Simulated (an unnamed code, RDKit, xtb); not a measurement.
# Isomers of C2H10NPSi2, a sample narrowed down, part 2 of 2

Which of a sample of isomers of C2H10NPSi2 is the most stable in the gas at 298.15 K, and what are its properties? The sample is small against all isomers, and the most stable one of this formula need not be in it.

xtb, the unnamed code and PySCF; isolated molecules.

**7. Harmonic analysis of the finalists**

The lowest few in one piece go on as finalists. In this search the thermal terms come from GFN2-xTB at its own nearest minimum. The first, c633c:

start.xyz

```xyz
16
c633c
C      1.187432     0.926224    -1.480293
C      1.951808     1.428721    -0.239638
N     -0.509670     0.568095     0.665539
P     -1.885455    -0.765360    -2.035907
Si    -0.656272     0.861183    -1.047458
Si     1.113155     0.703663     1.295406
H     -1.642049    -0.263812    -3.352652
H     -0.804850    -1.699547    -2.080158
H     -1.364944     2.142087    -1.380880
H      1.499190    -0.102425    -1.731260
H      1.386917     1.539721    -2.373866
H      1.874659     2.527125    -0.163639
H      3.027499     1.194148    -0.290572
H      1.200528     1.604228     2.488372
H      1.695836    -0.617487     1.702034
H     -1.308246     0.333766     1.244581
```

On the command line:

```bash
$ xtb start.xyz --gfn 2 --ohess tight
```

Output, shortened:

```text
* xtb version 6.7.1
[...]
          :  # basis functions                  52          :
[...]
          :  # electrons                        36          :
[...]
          :  Hamiltonian                  GFN2-xTB          :
[...]
          :  net charge                          0          :
          :  unpaired electrons                  0          :
[...]
   *** convergence criteria satisfied after 14 iterations ***
[...]
   *** GEOMETRY OPTIMIZATION CONVERGED AFTER 35 ITERATIONS ***
[...]
   *** convergence criteria satisfied after 3 iterations ***
[...]
         ::                     SUMMARY                     ::
         :::::::::::::::::::::::::::::::::::::::::::::::::::::
         :: total energy             -18.310875154260 Eh    ::
         :: gradient norm              0.000090331003 Eh/a0 ::
         :: HOMO-LUMO gap              4.530824787716 eV    ::
         ::.................................................::
         :: SCC energy               -18.517518348066 Eh    ::
         :: -> isotropic ES            0.042921070991 Eh    ::
         :: -> anisotropic ES          0.004853474804 Eh    ::
         :: -> anisotropic XC          0.003298644835 Eh    ::
         :: -> dispersion             -0.013451035841 Eh    ::
         :: repulsion energy           0.206643193806 Eh    ::
         :: add. restraining           0.000000000000 Eh    ::
         :: total charge              -0.000000000000 e     ::
         :::::::::::::::::::::::::::::::::::::::::::::::::::::
[...]
        18        2.0000           -0.3696440             -10.0585 (HOMO)
        19                         -0.2031394              -5.5277 (LUMO)
[...]
molecular dipole:
                 x           y           z       tot (Debye)
 q only:        0.350       0.319       0.507
   full:        0.620       0.309       0.092       1.776
molecular quadrupole (traceless):
[...]
          | TOTAL ENERGY              -18.310875154261 Eh   |
          | TOTAL ENTHALPY            -18.187182494307 Eh   |
          | TOTAL FREE ENERGY         -18.232297883104 Eh   |
          | GRADIENT NORM               0.000090299725 Eh/α |
[...]
```

**8. Thermal terms of the finalists**

As xtb prints them, at 298.15 K, with its own treatment of low modes:

```
label                    SMILES     spin  lowest mode (cm⁻¹)  zero-point (kcal/mol)  G − E (kcal/mol)
c633c       P[Si@@H]1CC[SiH2]N1  singlet                  59                   71.0              49.3
c257b  N[Si@@H]1CC[SiH2][P@@H]1  singlet                  38                   72.2              50.9
c784d         C=C[SiH2]N[SiH2]P  singlet                  46                   67.3              44.3
```

**9. The final energy**

Each finalist gets a single point at CCSD(T)/def2-SVP + MP2/def2-TZVPP - MP2/def2-SVP.

c633c, CCSD(T)/def2-SVP:

input.yaml

```yaml
crystal:
  periodic: [false, false, false]
  atoms:
    - {symbol: C, position_ang: [1.187432, 0.926224, -1.480293]}
    - {symbol: C, position_ang: [1.951808, 1.428721, -0.239638]}
    - {symbol: "N", position_ang: [-0.509670, 0.568095, 0.665539]}
    - {symbol: P, position_ang: [-1.885455, -0.765360, -2.035907]}
    - {symbol: Si, position_ang: [-0.656272, 0.861183, -1.047458]}
    - {symbol: Si, position_ang: [1.113155, 0.703663, 1.295406]}
    - {symbol: H, position_ang: [-1.642049, -0.263812, -3.352652]}
    - {symbol: H, position_ang: [-0.804850, -1.699547, -2.080158]}
    - {symbol: H, position_ang: [-1.364944, 2.142087, -1.380880]}
    - {symbol: H, position_ang: [1.499190, -0.102425, -1.731260]}
    - {symbol: H, position_ang: [1.386917, 1.539721, -2.373866]}
    - {symbol: H, position_ang: [1.874659, 2.527125, -0.163639]}
    - {symbol: H, position_ang: [3.027499, 1.194148, -0.290572]}
    - {symbol: H, position_ang: [1.200528, 1.604228, 2.488372]}
    - {symbol: H, position_ang: [1.695836, -0.617487, 1.702034]}
    - {symbol: H, position_ang: [-1.308246, 0.333766, 1.244581]}
basis:
  gaussian:
    orbitals: def2-SVP
correlation:
  method: ccsd_t
  frozen_orbitals: {"N": 1, H: 0, Si: 5, P: 5, C: 1}
```

On the command line:

```bash
$ dft run input.yaml --threads 4 --pin off --max-ram 7830MiB --events-out events.jsonl --progress --plain --runs-dir runs
```

Output, shortened:

```text
Warning: RAYON_NUM_THREADS=4 ignored (pool sized by the plan → 4); use --threads N
Functional definition: HF
  name "HF"
[...]
1449 factors; integrals over basis functions are off by at most 1.2e-3 eV
[...]
mean field -28688.67728154 eV, -1054.2894442128 hartree, gradient 9.8e-7 eV, S^2 0.000000; 0 other end points of the search recorded, 0 dependent functions left out
18 core orbitals not correlated: weight in the atoms' cores, before any rotation towards them, 1.000 or more for the frozen orbitals, at most 0.000 for the correlated occupied ones
reference -28688.67728154 eV, -1054.2894442128 hartree; 18, 18 occupied and 110, 110 virtual orbitals, 1449 factors
second order -20.77252175 eV of doubles, -0.00000000 eV of singles
cycle   1  -22.20115268 eV  change    -1.4e0 eV  update   1.1e-1
[...]
cycle   8  -22.97079462 eV  change   -1.3e-5 eV  update   4.2e-5
perturbative correction -0.72463978 eV, -0.0266300209 hartree
Total energy: -28712.37271595 eV, -1055.1602353659 hartree
```

It took 17 s on 4 threads of Intel Xeon Platinum 8488C (Sapphire Rapids), shared host; peak memory 1.1 GiB.

**10. c633c at MP2/def2-TZVPP**

input.yaml, as its differences from that of step 9:

```diff
@@ -5,3 +5,3 @@
     - {symbol: C, position_ang: [1.951808, 1.428721, -0.239638]}
-    - {symbol: "N", position_ang: [-0.509670, 0.568095, 0.665539]}
+    - {symbol: N, position_ang: [-0.509670, 0.568095, 0.665539]}
     - {symbol: P, position_ang: [-1.885455, -0.765360, -2.035907]}
@@ -21,5 +21,5 @@
   gaussian:
-    orbitals: def2-SVP
+    orbitals: def2-TZVPP
 correlation:
-  method: ccsd_t
+  method: mp2
   frozen_orbitals: {"N": 1, H: 0, Si: 5, P: 5, C: 1}
```

On the command line:

```bash
$ dft run input.yaml --threads 4 --pin off --max-ram 7830MiB --events-out events.jsonl --progress --plain --runs-dir runs
```

Output:

```text
Warning: RAYON_NUM_THREADS=4 ignored (pool sized by the plan → 4); use --threads N
[... 2 set-up lines as earlier in the session ...]
  exchange = exact_x
  correlation = 0
2062 factors; integrals over basis functions are off by at most 1.2e-3 eV
mean field evaluation 1: about -28695.7010 eV, gradient 4.6e1 eV
mean field evaluation 2: about -28696.1130 eV, gradient 4.6e1 eV
mean field evaluation 4: about -28701.6594 eV, gradient 5.2e0 eV
mean field evaluation 8: about -28701.7792 eV, gradient 3.7e-1 eV
mean field evaluation 16: about -28701.7800 eV, gradient 1.6e-6 eV
mean field -28701.78001527 eV, -1054.7709607960 hartree, gradient 1.6e-6 eV, S^2 0.000000; 0 other end points of the search recorded, 0 dependent functions left out
18 core orbitals not correlated: weight in the atoms' cores, before any rotation towards them, 1.000 or more for the frozen orbitals, at most 0.000 for the correlated occupied ones
reference -28701.78001527 eV, -1054.7709607960 hartree; 18, 18 occupied and 323, 323 virtual orbitals, 2062 factors
second order -25.95301538 eV of doubles, -0.00000000 eV of singles
Total energy: -28727.73303066 eV, -1055.7247165198 hartree
```

Wall time 12 s (4 threads of Intel Xeon Platinum 8488C (Sapphire Rapids), shared host); peak memory 1.3 GiB.

**11. c257b at CCSD(T)/def2-SVP**

input.yaml

```yaml
crystal:
  periodic: [false, false, false]
  atoms:
    - {symbol: C, position_ang: [-0.137447, 0.919225, -0.601461]}
    - {symbol: C, position_ang: [-1.136226, -0.110364, -0.058129]}
    - {symbol: "N", position_ang: [0.400004, 2.825070, 1.626826]}
    - {symbol: P, position_ang: [1.475270, -0.403941, 1.981610]}
    - {symbol: Si, position_ang: [1.071900, 1.494935, 0.738815]}
    - {symbol: Si, position_ang: [-0.167274, -1.472734, 0.840380]}
    - {symbol: H, position_ang: [1.025055, 3.386056, 2.196233]}
    - {symbol: H, position_ang: [-0.484410, 2.697339, 2.108082]}
    - {symbol: H, position_ang: [2.357523, 1.991216, 0.165248]}
    - {symbol: H, position_ang: [-0.636569, 1.800746, -1.038477]}
    - {symbol: H, position_ang: [0.465539, 0.470140, -1.411684]}
    - {symbol: H, position_ang: [-1.766886, -0.537243, -0.856360]}
    - {symbol: H, position_ang: [-1.826264, 0.356483, 0.667189]}
    - {symbol: H, position_ang: [0.475343, -2.372689, -0.168488]}
    - {symbol: H, position_ang: [-1.019518, -2.303608, 1.745839]}
    - {symbol: H, position_ang: [0.577934, 0.021942, 3.012345]}
basis:
  gaussian: {orbitals: def2-SVP}
correlation: {method: ccsd_t, frozen_orbitals: {"N": 1, H: 0, Si: 5, P: 5, C: 1}}
```

On the command line:

```bash
$ dft run input.yaml --threads 4 --pin off --max-ram 7830MiB --events-out events.jsonl --progress --plain --runs-dir runs
```

Output, shortened:

```text
Warning: RAYON_NUM_THREADS=4 ignored (pool sized by the plan → 4); use --threads N
[... 2 set-up lines as earlier in the session ...]
[...]
1448 factors; integrals over basis functions are off by at most 1.2e-3 eV
[...]
mean field -28688.25545845 eV, -1054.2739425001 hartree, gradient 2.7e-6 eV, S^2 0.000000; 0 other end points of the search recorded, 0 dependent functions left out
18 core orbitals not correlated: weight in the atoms' cores, before any rotation towards them, 1.000 or more for the frozen orbitals, at most 0.000 for the correlated occupied ones
reference -28688.25545845 eV, -1054.2739425001 hartree; 18, 18 occupied and 110, 110 virtual orbitals, 1448 factors
second order -20.90836823 eV of doubles, -0.00000000 eV of singles
cycle   1  -22.31947589 eV  change    -1.4e0 eV  update   1.1e-1
[...]
cycle   9  -23.06463391 eV  change   -4.1e-6 eV  update   2.0e-5
perturbative correction -0.74812413 eV, -0.0274930548 hartree
Total energy: -28712.06821649 eV, -1055.1490452172 hartree
```

It took 18 s on 4 threads of Intel Xeon Platinum 8488C (Sapphire Rapids), shared host; peak memory 1.1 GiB.

**12. Free energies and the winner**

Energies in kcal/mol from c633c; G adds the thermal terms to the CCSD(T)/def2-SVP + MP2/def2-TZVPP - MP2/def2-SVP energy. The columns left of the relaxed level are at the tight-binding geometries.

```
label                    SMILES     spin  GFN2-xTB  HF/STO-3G  r2SCAN-D4/def2-SVP  PBE0-D3(BJ)/def2-SVP  HF/def2-SVP  MP2/def2-SVP  CCSD(T)/def2-SVP + MP2/def2-TZVPP - MP2/def2-SVP     G  share at equilibrium     T1
c633c       P[Si@@H]1CC[SiH2]N1  singlet       0.0        0.0                 0.0                   0.0          0.0           0.0                                               0.0   0.0               100.0 %  0.011
c257b  N[Si@@H]1CC[SiH2][P@@H]1  singlet      15.5        6.0                 3.5                   3.3          9.7           6.6                                               6.6   8.1               < 0.1 %  0.011
c784d         C=C[SiH2]N[SiH2]P  singlet      22.7       52.3                29.6                  30.1         20.6          27.1                                              24.8  19.8               < 0.1 %  0.012
```

Lowest found: c633c, `P[Si@@H]1CC[SiH2]N1`, a singlet. Bond lengths: C1–C2 1.541 Å, C1–Si5 1.895 Å, N3–Si5 1.744 Å, P4–Si5 2.266 Å, C2–Si6 1.894 Å, N3–Si6 1.746 Å, P4–H7 1.430 Å, P4–H8 1.429 Å, Si5–H9 1.501 Å, C1–H10 1.104 Å, C1–H11 1.102 Å, C2–H12 1.104 Å, C2–H13 1.102 Å, Si6–H14 1.497 Å, Si6–H15 1.500 Å, N3–H16 1.014 Å. Some angles: C1–C2–Si6 107.9°, C2–C1–Si5 108.0°, C1–Si5–N3 98.5°, C1–Si5–P4 116.9°, N3–Si5–P4 110.7°, Si5–N3–Si6 114.8°, C2–Si6–N3 98.6°, C1–C2–H12 110.2°, C1–C2–H13 112.2°, Si6–C2–H12 107.1°.

```xyz
16

C     1.1874    0.9262   -1.4803
C     1.9518    1.4287   -0.2396
N    -0.5097    0.5681    0.6655
P    -1.8855   -0.7654   -2.0359
Si   -0.6563    0.8612   -1.0475
Si    1.1132    0.7037    1.2954
H    -1.6420   -0.2638   -3.3527
H    -0.8048   -1.6995   -2.0802
H    -1.3649    2.1421   -1.3809
H     1.4992   -0.1024   -1.7313
H     1.3869    1.5397   -2.3739
H     1.8747    2.5271   -0.1636
H     3.0275    1.1941   -0.2906
H     1.2005    1.6042    2.4884
H     1.6958   -0.6175    1.7020
H    -1.3082    0.3338    1.2446
```

**13. Summary of results**

What follows sums up all 2 parts.

| quantity | value |
| --- | --- |
| lowest structure found | P[Si@@H]1CC[SiH2]N1, singlet |
| next finalist | N[Si@@H]1CC[SiH2][P@@H]1, singlet, 8.1 kcal/mol higher in G |
| share at equilibrium, among the finalists | 100.0 % |
| funnel | 16 starts, 15 minima at GFN2-xTB, 10 screening runs, 3 relaxed, 3 ranked |

**Reading.** The lowest structure found is `P[Si@@H]1CC[SiH2]N1`. Among the finalists first place is clear (8.1 kcal/mol); structures outside the list aren't covered. GFN2-xTB, HF/STO-3G, r2SCAN-D4/def2-SVP, PBE0-D3(BJ)/def2-SVP, HF/def2-SVP and MP2/def2-SVP already put its bonding pattern lowest among the structures in one piece. 4 minima inside the window were never screened. The search is not exhaustive (a finite list of starts, one conformer a finalist), so a lower isomer can't be ruled out. Only 5 drawn patterns were tried, so whole families of isomers are missing, and the result ranks this sample alone.
